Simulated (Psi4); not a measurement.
# GaHCl2O (SMILES [OH][Ga]([Cl])[Cl]): CAM-B3LYP/def2-SVP

What is the energy change on altering one bond length of GaHCl2O at CAM-B3LYP/def2-SVP? The job is set up through a QCSchema input.

The calculation is run with Psi4 1.11.

2 further runs of the same task are left out: 1 that didn't finish, 1 set aside as unsound or not needed.

## 1. The structure to begin with

GaHCl2O has 5 atoms, charge 0, and is taken as a singlet. As SMILES, `[OH][Ga]([Cl])[Cl]`. The shape is that of a PBE0-D4/def2-TZVP optimisation.

Bond lengths: O1–Ga2 1.765 Å, Ga2–Cl3 2.109 Å, Ga2–Cl4 2.123 Å, O1–H5 0.961 Å. Angles: O1–Ga2–Cl3 118.8°, O1–Ga2–Cl4 120.6°, Cl3–Ga2–Cl4 120.6°, Ga2–O1–H5 112.9°.

## 2. A single-point energy at CAM-B3LYP/def2-SVP

Contents of job.json:

```json
{
  "schema_name": "qcschema_input",
  "schema_version": 1,
  "molecule": {
    "schema_name": "qcschema_molecule",
    "schema_version": 2,
    "symbols": ["O", "Ga", "Cl", "Cl", "H"],
    "geometry": [0.4809353, 2.55982301, 0.46468365, 0.22393255, -0.74549696, 0.10733644, 2.83458919, -3.08951324, 1.99876332, -2.66054541, -2.33626841, -2.18414545, -0.78461429, 3.47218278, -0.46487263],
    "molecular_charge": 0,
    "molecular_multiplicity": 1,
    "fix_symmetry": "c1"
  },
  "driver": "energy",
  "model": {
    "method": "cam-b3lyp",
    "basis": "def2-SVP"
  },
  "keywords": {
    "puream": true,
    "e_convergence": 1e-09,
    "d_convergence": 1e-08,
    "scf_type": "pk",
    "dft_radial_points": 99,
    "dft_spherical_points": 590,
    "scf_properties": ["WIBERG_LOWDIN_INDICES", "MULLIKEN_CHARGES", "MAYER_INDICES"]
  }
}
```

Run with:

```sh
$ psi4 --qcschema job.json -n 1 --memory 2200MB
```

stdout:

```text
[...]
  Running in c1 symmetry.
[...]
  Nuclear repulsion =  438.684256498237346
[...]
  Multiplicity = 1
[...]
  Nalpha       = 37
  Nbeta        = 37
[...]
    Number of basis functions: 87
[...]
   @RKS iter   1: -2919.01059756204631   -1.89552e+00   2.91330e-02 DIIS/ADIIS
[...]
   @RKS iter  13: -2920.74304283484071    7.27596e-12   3.06360e-09 DIIS
[...]
    Orbital Energies [Eh]
    ---------------------
    Doubly Occupied:
       1A   -372.652470     2A   -101.579152     3A   -101.577713
       4A    -46.029409     5A    -40.798360     6A    -40.794723
       7A    -40.793512     8A    -19.223672     9A     -9.534086
      10A     -9.532783    11A     -7.301549    12A     -7.300407
      13A     -7.295692    14A     -7.295064    15A     -7.294344
      16A     -7.293583    17A     -5.634775    18A     -3.926717
      19A     -3.920045    20A     -3.916949    21A     -1.076306
      22A     -0.986824    23A     -0.983576    24A     -0.975495
      25A     -0.973381    26A     -0.958783    27A     -0.896259
      28A     -0.882446    29A     -0.587246    30A     -0.511400
      31A     -0.453087    32A     -0.425479    33A     -0.425398
      34A     -0.393858    35A     -0.393559    36A     -0.392339
[...]
  @RKS Final Energy: -2920.74304283484071
   => Energetics <=
    Nuclear Repulsion Energy =            438.6842564982373460
    One-Electron Energy =               -4932.9935148063486849
    Two-Electron Energy =                1682.2218237296563075
    DFT Exchange-Correlation Energy =    -108.6556082563858752
    Empirical Dispersion Energy =           0.0000000000000000
    VV10 Nonlocal Energy =                  0.0000000000000000
    Total Energy =                      -2920.7430428348407077
[...]
 Multipole Moments:
 ------------------------------------------------------------------------------------
     Multipole            Electronic (a.u.)      Nuclear  (a.u.)        Total (a.u.)
 ------------------------------------------------------------------------------------
 L = 1.  Multiply by 2.5417464519 to convert [e a0] to [Debye]
 Dipole X            :          0.1424553           -0.5305625           -0.3881072
 Dipole Y            :         -1.5806028            1.9761843            0.3955815
 Dipole Z            :          0.0328066           -0.3124848           -0.2796782
 Magnitude           :                                                    0.6207510
[...]
  Mulliken Charges: (a.u.)
   Center  Symbol    Alpha    Beta     Spin     Total
       1     O     4.19999  4.19999  0.00000 -0.39998
       2    GA    15.19753 15.19753  0.00000  0.60493
       3    CL     8.59578  8.59578  0.00000 -0.19156
       4    CL     8.60511  8.60511  0.00000 -0.21023
       5     H     0.40158  0.40158  0.00000  0.19684
   Total alpha = 37.00000, Total beta = 37.00000, Total charge =  0.00000
  Mayer Bond Indices:
[...]
```

The result, in JSON:

```text
{
 "driver": "energy",
 "model": {
  "method": "cam-b3lyp",
  "basis": "def2-SVP"
 },
 "success": true,
 "return_result": -2920.7430428348407,
 "properties": {
  "calcinfo_nbasis": 87,
  "calcinfo_nmo": 87,
  "calcinfo_nalpha": 37,
  "calcinfo_nbeta": 37,
  "calcinfo_natom": 5,
  "nuclear_repulsion_energy": 438.68425649823735,
  "return_energy": -2920.7430428348407,
  "scf_one_electron_energy": -4932.993514806349,
  "scf_two_electron_energy": 1682.2218237296563,
  "scf_xc_energy": -108.65560825638588,
  "scf_dipole_moment": [-0.3881072327393789, 0.39558149631520134, -0.27967816810521207],
  "scf_total_energy": -2920.7430428348407,
  "scf_iterations": 13
 }
}
```

It took 13 s on 1 thread of AMD EPYC 7R43 (Zen 3), shared host; peak memory 0.86 GiB.

## 3. The distorted shape, same level

Contents of input.json:

```json
{
  "schema_name": "qcschema_input",
  "schema_version": 1,
  "molecule": {
    "schema_name": "qcschema_molecule",
    "schema_version": 2,
    "symbols": ["O", "Ga", "Cl", "Cl", "H"],
    "geometry": [1.11367041, 2.10367147, 0.92943345, 0.85666765, -1.2016485, 0.57208624, 3.4673243, -3.54566478, 2.46351312, -2.0278103, -2.79241995, -1.71939566, -0.78461429, 3.47218278, -0.46487263],
    "molecular_charge": 0,
    "molecular_multiplicity": 1,
    "fix_symmetry": "c1",
    "fix_com": true,
    "fix_orientation": true
  },
  "driver": "energy",
  "model": {
    "method": "cam-b3lyp",
    "basis": "def2-SVP"
  },
  "keywords": {
    "reference": "rks",
    "puream": true,
    "e_convergence": 1e-09,
    "d_convergence": 1e-08,
    "scf_type": "pk",
    "dft_radial_points": 99,
    "dft_spherical_points": 590,
    "scf_properties": ["QUADRUPOLE", "MAYER_INDICES", "DIPOLE"]
  }
}
```

Run with:

```sh
$ psi4 --qcschema input.json -n 1 --memory 2200MB
```

stdout:

```text
[...]
  Running in c1 symmetry.
[...]
  Nuclear repulsion =  435.981341071432780
[...]
  Multiplicity = 1
[...]
  Nalpha       = 37
  Nbeta        = 37
[...]
    Number of basis functions: 87
[...]
   @RKS iter   1: -2918.86506388991711   -1.98539e+00   2.92349e-02 ADIIS/DIIS
[...]
   @RKS iter  14: -2920.65532587147391   -9.54969e-12   3.58363e-09 DIIS
[...]
    Orbital Energies [Eh]
    ---------------------
    Doubly Occupied:
       1A   -372.647994     2A   -101.576435     3A   -101.574991
       4A    -46.025074     5A    -40.793943     6A    -40.790403
       7A    -40.789192     8A    -19.244519     9A     -9.531508
      10A     -9.529998    11A     -7.299142    12A     -7.297413
      13A     -7.293026    14A     -7.292336    15A     -7.291629
      16A     -7.290994    17A     -5.630350    18A     -3.922113
      19A     -3.915682    20A     -3.912586    21A     -1.033075
      22A     -0.982547    23A     -0.979357    24A     -0.970995
      25A     -0.968875    26A     -0.937668    27A     -0.891799
      28A     -0.879695    29A     -0.540019    30A     -0.483575
      31A     -0.446683    32A     -0.419953    33A     -0.417388
      34A     -0.390808    35A     -0.389059    36A     -0.383868
[...]
  @RKS Final Energy: -2920.65532587147391
   => Energetics <=
    Nuclear Repulsion Energy =            435.9813410714327802
    One-Electron Energy =               -4927.9831646754191752
    Two-Electron Energy =                1679.8903015396065257
    DFT Exchange-Correlation Energy =    -108.5438038070937239
    Empirical Dispersion Energy =           0.0000000000000000
    VV10 Nonlocal Energy =                  0.0000000000000000
    Total Energy =                      -2920.6553258714743606
[...]
 Multipole Moments:
 ------------------------------------------------------------------------------------
     Multipole            Electronic (a.u.)      Nuclear  (a.u.)        Total (a.u.)
 ------------------------------------------------------------------------------------
 L = 1.  Multiply by 2.5417464519 to convert [e a0] to [Debye]
 Dipole X            :        -59.6272820           59.1531841           -0.4740978
 Dipole Y            :        125.2196768         -124.6969894            0.5226875
 Dipole Z            :        -37.6950038           37.3552652           -0.3397386
 Magnitude           :                                                    0.7831943
 L = 2.  Multiply by 1.3450342976 to convert [e a0^2] to [Debye ang]
 Quadrupole XX       :       -343.3502413          307.5719682          -35.7782731
 Quadrupole XY       :        126.6908799         -128.6287853           -1.9379054
[...]
```

The result, in JSON:

```text
{
 "driver": "energy",
 "model": {
  "method": "cam-b3lyp",
  "basis": "def2-SVP"
 },
 "success": true,
 "return_result": -2920.655325871474,
 "properties": {
  "calcinfo_nbasis": 87,
  "calcinfo_nmo": 87,
  "calcinfo_nalpha": 37,
  "calcinfo_nbeta": 37,
  "calcinfo_natom": 5,
  "nuclear_repulsion_energy": 435.9813410714328,
  "return_energy": -2920.655325871474,
  "scf_one_electron_energy": -4927.983164675419,
  "scf_two_electron_energy": 1679.8903015396065,
  "scf_xc_energy": -108.54380380709372,
  "scf_dipole_moment": [-0.4740978291281408, 0.522687470115045, -0.3397386198029224],
  "scf_total_energy": -2920.655325871474,
  "scf_iterations": 14
 }
}
```

Wall time 13 s (1 thread of AMD EPYC 7R43 (Zen 3), shared host); peak memory 0.86 GiB.

## 4. Summary of results

Level: CAM-B3LYP/def2-SVP.

| quantity | value |
| --- | --- |
| first shape: total energy | -2920.74304 Eh |
| first shape: dipole moment | 1.58 D |
| first shape: HOMO energy | -10.52 eV |
| first shape: LUMO energy | -0.32 eV |
| first shape: HOMO–LUMO gap | 10.20 eV |
| distorted shape: total energy | -2920.65533 Eh |
| distorted shape: dipole moment | 1.99 D |
| distorted shape: HOMO energy | -10.43 eV |
| distorted shape: LUMO energy | -1.31 eV |
| distorted shape: HOMO–LUMO gap | 9.12 eV |
| energy change with the O1–H5 bond stretched from 0.961 to 1.442 Å | 2.387 eV |

In words: With the O1–H5 bond stretched from 0.961 to 1.442 Å the energy rises by 2.39 eV (55 kcal/mol). The first shape isn't relaxed at this level, so the change isn't measured from a minimum.
